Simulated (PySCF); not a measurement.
**C5H2F2O2: a tour of settings**

Which settings matter for C5H2F2O2 (`O=C(F)c1cc(F)co1`)?

Programs: PySCF 2.14.0, with density-fitted response routines of our own. Each step states its level of theory. These are calculated values for one molecule in the gas phase, unless marked as measured. Atoms are numbered from 0 throughout.

## 1. Starting geometry

11 atoms, charge 0, multiplicity 1; geometry from: GFN2-xTB.

Bonds of the start (Å): O0–C1 1.18, C1–F2 1.36, C1–C3 1.45, C3–C4 1.38, C4–C5 1.40, C5–F6 1.33, C5–C7 1.37, C7–O8 1.33, O8–C3 1.35, C4–H9 1.07, C7–H10 1.07.

## 2. Nuclear shieldings: PBE0/pcSseg-1

The job: settings as JSON, then the geometry in Å.

```
{"job": {"kind": "nmr", "xc": "PBE0", "basis": "pcSseg-1"}, "charge": 0, "multiplicity": 1}
O      2.718843     1.046059     0.257231
C      2.059472     0.077189     0.087833
F      2.653425    -1.134633    -0.070499
C      0.613998    -0.028473     0.017216
C     -0.332639     0.969414     0.130888
C     -1.563677     0.308692    -0.015225
F     -2.768669     0.865550     0.022292
C     -1.296033    -1.024106    -0.205590
O      0.017620    -1.222581    -0.185108
H     -0.155702     2.012038     0.293603
H     -1.941214    -1.866478    -0.358604
```

Method: GIAO PBE0/pcSseg-1 NMR shielding, non-relativistic, gas phase.

Started as:

```
$ OMP_NUM_THREADS=1 python probes_run.py task.json out
```

The driver reads the jobs from task.json and runs them one after another.

The log of the run:

```text
coarse grid: 11016 points
cycle   1  E = -540.9565372416  dE =  2.032e+00  |g| = 1.004e+00  |ddm| = 3.346e+00
cycle   2  E = -540.4579449812  dE =  4.986e-01  |g| = 1.926e+00  |ddm| = 2.140e+00
cycle   3  E = -541.1243294341  dE = -6.664e-01  |g| = 2.837e-01  |ddm| = 1.596e+00
cycle   4  E = -541.1367202153  dE = -1.239e-02  |g| = 1.074e-01  |ddm| = 2.591e-01
cycle   5  E = -541.1384068709  dE = -1.687e-03  |g| = 2.529e-02  |ddm| = 7.140e-02
cycle   6  E = -541.1385149421  dE = -1.081e-04  |g| = 1.200e-02  |ddm| = 2.605e-02
cycle   7  E = -541.1385451677  dE = -3.023e-05  |g| = 2.662e-03  |ddm| = 1.052e-02
cycle   8  E = -541.1385465062  dE = -1.339e-06  |g| = 7.900e-04  |ddm| = 2.320e-03
final grid: 112408 points
cycle   9  E = -541.2239881867  dE = -1.797e-05  |g| = 1.396e-02  |ddm| = 3.015e-02
cycle  10  E = -541.2239039305  dE =  8.426e-05  |g| = 2.570e-02  |ddm| = 2.528e-02
cycle  11  E = -541.2240225676  dE = -1.186e-04  |g| = 2.072e-03  |ddm| = 1.739e-02
cycle  12  E = -541.2240233186  dE = -7.510e-07  |g| = 3.625e-04  |ddm| = 1.507e-03
cycle  13  E = -541.2240233325  dE = -1.395e-08  |g| = 1.975e-04  |ddm| = 3.934e-04
cycle  14  E = -541.2240233399  dE = -7.384e-09  |g| = 7.043e-05  |ddm| = 1.924e-04
cycle  15  E = -541.2240233409  dE = -1.001e-09  |g| = 1.275e-05  |ddm| = 6.246e-05
cycle  16  E = -541.2240233410  dE = -3.160e-11  |g| = 3.786e-06  |ddm| = 1.354e-05
converged SCF energy = -541.2240233410

GIAO shielding tensors (ppm)
atom      isotropic    diamagn.    paramagn.     s11        s22        s33       span
  0 O      -81.726     401.203    -482.929   -295.530   -207.267    257.619    553.149
  1 C       30.760     245.820    -215.061    -75.761     50.823    117.216    192.977
  2 F      150.033     474.801    -324.769    -73.721    233.429    290.390    364.111
  3 C       43.770     257.581    -213.810    -14.794     44.612    101.493    116.287
  4 C       63.791     255.044    -191.253    -11.756     40.975    162.153    173.909
  5 C       21.975     254.568    -232.592    -30.803     23.117     73.612    104.415
  6 F      343.687     470.077    -126.389    277.826    310.055    443.181    165.355
  7 C       47.807     253.341    -205.534    -15.823     43.635    115.611    131.434
  8 O       50.212     395.791    -345.579   -113.531    -12.017    276.185    389.716
  9 H       24.002      31.872      -7.869     21.818     24.020     26.169      4.351
 10 H       24.027      29.245      -5.218     21.181     25.297     25.603      4.422
```

Wall time 23 s (1 thread of Arm Neoverse V1, shared host); peak memory 0.73 GiB.

Shifts follow as δ = σ(reference) − σ, with reference shieldings (ppm) from runs at the same level and on the same kind of geometry: ¹H TMS 31.72, ¹³C TMS 186.9, ¹⁹F CFCl3 170.9, ¹⁷O H2O 336.1. The references are single molecules in the gas phase, so shifts against H2O, NH3, PH3, H3PO4 or CFCl3 are not on the usual liquid scales and can be off by tens of ppm.

| atoms | environment | σ (ppm) | δ (ppm) | δ scaled to CDCl3 |
| --- | --- | --- | --- | --- |
| C5 | aromatic carbon bearing fluorine | 22.0 | 164.9 | 159.1 |
| C1 | carbonyl carbon bonded to F | 30.8 | 156.2 | 150.5 |
| C3 | substituted aromatic carbon next to the ring oxygen | 43.8 | 143.2 | 137.8 |
| C7 | aromatic CH next to the ring oxygen | 47.8 | 139.1 | 133.9 |
| C4 | aromatic CH | 63.8 | 123.1 | 118.3 |
| H9 | hydrogen on an aromatic CH | 24.00 | 7.71 | 7.38 |
| H10 | hydrogen on an aromatic CH next to the ring oxygen | 24.03 | 7.69 | 7.36 |
| O0 | carbonyl oxygen | -81.7 | 417.8 | – |
| O8 | aromatic ring oxygen | 50.2 | 285.9 | – |
| F2 | fluorine bonded to C | 150.0 | 20.9 | – |
| F6 | aryl fluorine | 343.7 | -172.7 | – |

The scaled column applies a straight-line fit of computed shieldings to shifts measured in CDCl3; 19F shifts take a fit of their own (root-mean-square error 0.16 ppm for H, 1.9 ppm for C).

The run also stored atomic charges by several schemes (e):

| atoms | Mulliken | IAO | Hirshfeld | ESP fit |
| --- | --- | --- | --- | --- |
| O0 | -0.34 | -0.39 | -0.23 | -0.46 |
| C1 | 0.63 | 0.60 | 0.22 | 0.70 |
| F2 | -0.27 | -0.28 | -0.10 | -0.25 |
| C3 | 0.07 | 0.08 | 0.04 | 0.00 |
| C4 | -0.13 | -0.20 | -0.06 | -0.31 |
| C5 | 0.26 | 0.24 | 0.06 | 0.30 |
| F6 | -0.25 | -0.24 | -0.07 | -0.16 |
| C7 | 0.14 | -0.01 | 0.02 | -0.18 |
| O8 | -0.34 | -0.19 | -0.04 | -0.10 |

Mayer bond orders: O0–C1 2.05, C1–F2 0.97, C1–C3 1.03, C3–C4 1.41, C4–C5 1.33, C5–F6 0.98, C5–C7 1.51, C7–O8 1.12, O8–C3 1.03.

Ring of atoms C3, C4, C5, C7, O8: NICS(0) -13.9, NICS(1) -10.2, NICS(1)zz -24.6 ppm (means of both faces).

Orbitals, density, ELF and potential are computed afterwards from the orbital file.

Frontier orbitals at PBE0/pcSseg-1, with the share of their density that lies nearest to each atom:

| orbital | energy (eV) | lies on |
| --- | --- | --- |
| HOMO | -7.80 | C3, C7 about 28 % each; C5 16 %; O0 7 % |
| LUMO | -2.21 | C1 20 %; C4, C7 about 15 % each; O0 15 % |

ELF in a plane through or near 11 of the atoms.

Values, 10 rows by 14 columns:
```
0.00 0.00 0.00 0.00 0.00 0.00 0.00 0.00 0.00 0.00 0.00 0.00 0.00 0.00
0.00 0.00 0.00 0.00 0.00 0.00 0.00 0.01 0.00 0.00 0.00 0.00 0.00 0.00
0.00 0.00 0.00 0.02 0.02 0.00 0.96 0.99 0.25 0.00 0.06 0.01 0.00 0.00
0.00 0.00 0.35 0.81 0.79 0.04 0.87 0.98 0.34 0.13 0.87 0.54 0.01 0.00
0.00 0.06 0.81 0.67 0.78 0.29 0.77 0.30 0.83 0.12 0.76 0.80 0.07 0.00
0.00 0.00 0.07 0.19 0.40 0.90 0.50 0.32 0.60 0.89 0.05 0.09 0.00 0.00
0.00 0.00 0.42 0.87 0.71 0.09 0.69 0.54 0.38 0.70 0.88 0.10 0.00 0.00
0.00 0.00 0.11 0.52 0.69 0.06 0.69 0.81 0.09 0.99 0.99 0.28 0.00 0.00
0.00 0.00 0.00 0.00 0.00 0.00 0.00 0.01 0.00 0.07 0.03 0.00 0.00 0.00
0.00 0.00 0.00 0.00 0.00 0.00 0.00 0.00 0.00 0.00 0.00 0.00 0.00 0.00
```
The map spans 10.8 Å across and 9.3 Å up, centred on the molecule. Atoms in the plane (x, y in Å): O0 (-2.8, 0.9), C1 (-2.1, -0.1), F2 (-2.6, -1.3), C3 (-0.6, -0.1), C4 (0.3, 1.0), C5 (1.5, 0.4), F6 (2.7, 1.1), C7 (1.4, -0.9), O8 (0.1, -1.2), H9 (0.0, 2.0), H10 (2.1, -1.7).

log10 of the density (e/Å³) in the same plane.

Ten even steps from '0' (-4.0) to '9' (2.3):
```
0000000000000000000000000000
0000000000000000000000000000
0000000000011111100000000000
0000000000123333211000000000
0000122222234444322232210000
0002344443345665434454431000
0013455554445666545666542000
0123567765445676655797643100
0124567866556676676677643100
0123466776667666677655532000
0013455677669665666544321000
0012455666666666676543210000
0012457876556797676653310000
0002456775446776566654310000
0002345554445555455543210000
0000123333223333333332100000
0000011211011222222221000000
0000000000000000001100000000
0000000000000000000000000000
0000000000000000000000000000
```
The map spans 10.8 Å across and 9.3 Å up, centred on the molecule. Atoms in the plane (x, y in Å): O0 (-2.8, 0.9), C1 (-2.1, -0.1), F2 (-2.6, -1.3), C3 (-0.6, -0.1), C4 (0.3, 1.0), C5 (1.5, 0.4), F6 (2.7, 1.1), C7 (1.4, -0.9), O8 (0.1, -1.2), H9 (0.0, 2.0), H10 (2.1, -1.7).

On the surface of density 0.002 e/bohr³ the electrostatic potential runs from -1.34 V near O0 to 1.74 V near H10.

## 3. TDDFT and polarisability: PBE0/def2-SVPD

The job, as its differences from that of step 2:

```diff
@@ -1,2 +1,2 @@
-{"job": {"kind": "nmr", "xc": "PBE0", "basis": "pcSseg-1"}, "charge": 0, "multiplicity": 1}
+{"job": {"kind": "uv", "xc": "PBE0", "basis": "def2-SVPD", "nstates": 6, "ntriplets": 2}, "charge": 0, "multiplicity": 1}
 O      2.718843     1.046059     0.257231
```

Method: TDDFT PBE0/def2-SVPD, vertical, gas phase, core orbitals frozen in the response.

The log of the run:

```text
coarse grid: 11016 points
cycle   1  E = -540.6451956232  dE =  1.964e+00  |g| = 9.515e-01  |ddm| = 6.887e+00
cycle   2  E = -540.1538419674  dE =  4.914e-01  |g| = 1.867e+00  |ddm| = 3.582e+00
cycle   3  E = -540.8052025750  dE = -6.514e-01  |g| = 2.651e-01  |ddm| = 2.704e+00
cycle   4  E = -540.8165947757  dE = -1.139e-02  |g| = 1.028e-01  |ddm| = 3.794e-01
cycle   5  E = -540.8182872109  dE = -1.692e-03  |g| = 2.430e-02  |ddm| = 1.119e-01
cycle   6  E = -540.8183929853  dE = -1.058e-04  |g| = 1.099e-02  |ddm| = 5.178e-02
cycle   7  E = -540.8184196105  dE = -2.663e-05  |g| = 2.602e-03  |ddm| = 2.525e-02
cycle   8  E = -540.8184209787  dE = -1.368e-06  |g| = 7.356e-04  |ddm| = 4.815e-03
final grid: 112408 points
cycle   9  E = -540.9033094291  dE = -1.489e-05  |g| = 1.303e-02  |ddm| = 1.320e-01
cycle  10  E = -540.9032319219  dE =  7.751e-05  |g| = 2.404e-02  |ddm| = 4.226e-02
cycle  11  E = -540.9033411695  dE = -1.092e-04  |g| = 1.976e-03  |ddm| = 2.674e-02
cycle  12  E = -540.9033418930  dE = -7.235e-07  |g| = 3.160e-04  |ddm| = 2.542e-03
cycle  13  E = -540.9033419059  dE = -1.290e-08  |g| = 1.658e-04  |ddm| = 7.646e-04
cycle  14  E = -540.9033419114  dE = -5.442e-09  |g| = 6.410e-05  |ddm| = 4.050e-04
cycle  15  E = -540.9033419122  dE = -8.727e-10  |g| = 1.211e-05  |ddm| = 1.071e-04
converged SCF energy = -540.9033419122

Static polarisability (au): isotropic 65.818, principal 38.597 64.880 93.978

Singlet excitations
state   eV       nm        f      main configurations
  1   5.0608    245.0   0.31652   H->L 0.95
  2   5.3048    233.7   0.00010   H-2->L 0.96
  3   6.0033    206.5   0.09447   H-1->L 0.91
  4   7.1609    173.1   0.00364   H->L+2 0.96
  5   7.2602    170.8   0.00357   H->L+3 0.94
  6   7.3962    167.6   0.00008   H-4->L 0.96

Triplet excitations (Tamm-Dancoff, eV): 3.2108 4.5737
```

It took 35 s on 1 thread of Arm Neoverse V1, shared host; peak memory 0.84 GiB.

Frontier orbitals and where they lie:

| orbital | eV | atoms |
| --- | --- | --- |
| HOMO−3 | -11.27 | O0 42 %, F2 35 %, C1 16 % |
| HOMO−2 | -9.50 | O0 71 %, F2 11 %, C1 10 % |
| HOMO−1 | -9.12 | C4 32 %, O8 20 %, C5 18 % |
| HOMO | -7.83 | C7 28 %, C3 22 %, C5 16 % |
| LUMO | -2.32 | C1 19 %, O0 16 %, C4 15 % |
| LUMO+1 | 0.45 | C5 29 %, C7 20 %, C4 9 % |
| LUMO+2 | 0.54 | C5 17 %, C7 17 %, C4 14 % |

With each of the 6 states as a Gaussian band of 0.4 eV half-width at 1/e, the curve within the window shown has maxima at 245 nm (ε 13,000), 207 nm (ε 3,900), 172 nm (ε 290) L/(mol cm). Beyond the last state computed it falls off for lack of states. The curve at chosen wavelengths:

| nm | ε (L/mol/cm) |
| --- | --- |
| 161 | 70 |
| 166 | 197 |
| 170 | 280 |
| 175 | 264 |
| 180 | 182 |
| 184 | 208 |
| 189 | 586 |
| 193 | 1294 |
| 198 | 2547 |
| 203 | 3602 |
| 207 | 3879 |
| 212 | 3548 |
| 217 | 3156 |
| 221 | 3417 |
| 226 | 4903 |
| 231 | 7491 |
| 235 | 9795 |
| 240 | 12042 |
| 245 | 12833 |
| 249 | 12277 |
| 254 | 10436 |
| 258 | 8482 |
| 263 | 6004 |
| 268 | 3902 |
| 272 | 2617 |
| 277 | 1494 |

Leading natural transition orbitals of singlet state 1: the hole lies on C7 31 %; C3, C5 about 21 % each; F6 8 %; the particle on C1 23 %; C4 17 %; O0 16 %.

Further results of this job:

| property | computed |
| --- | --- |
| dipole moment (D) | 3.10 |
| polarisability (Å³) | 9.75 |
| HOMO–LUMO gap (eV) | 5.52 |
| −ε(HOMO) (eV) | 7.83 |

(Part 1 of 2 ends here.)
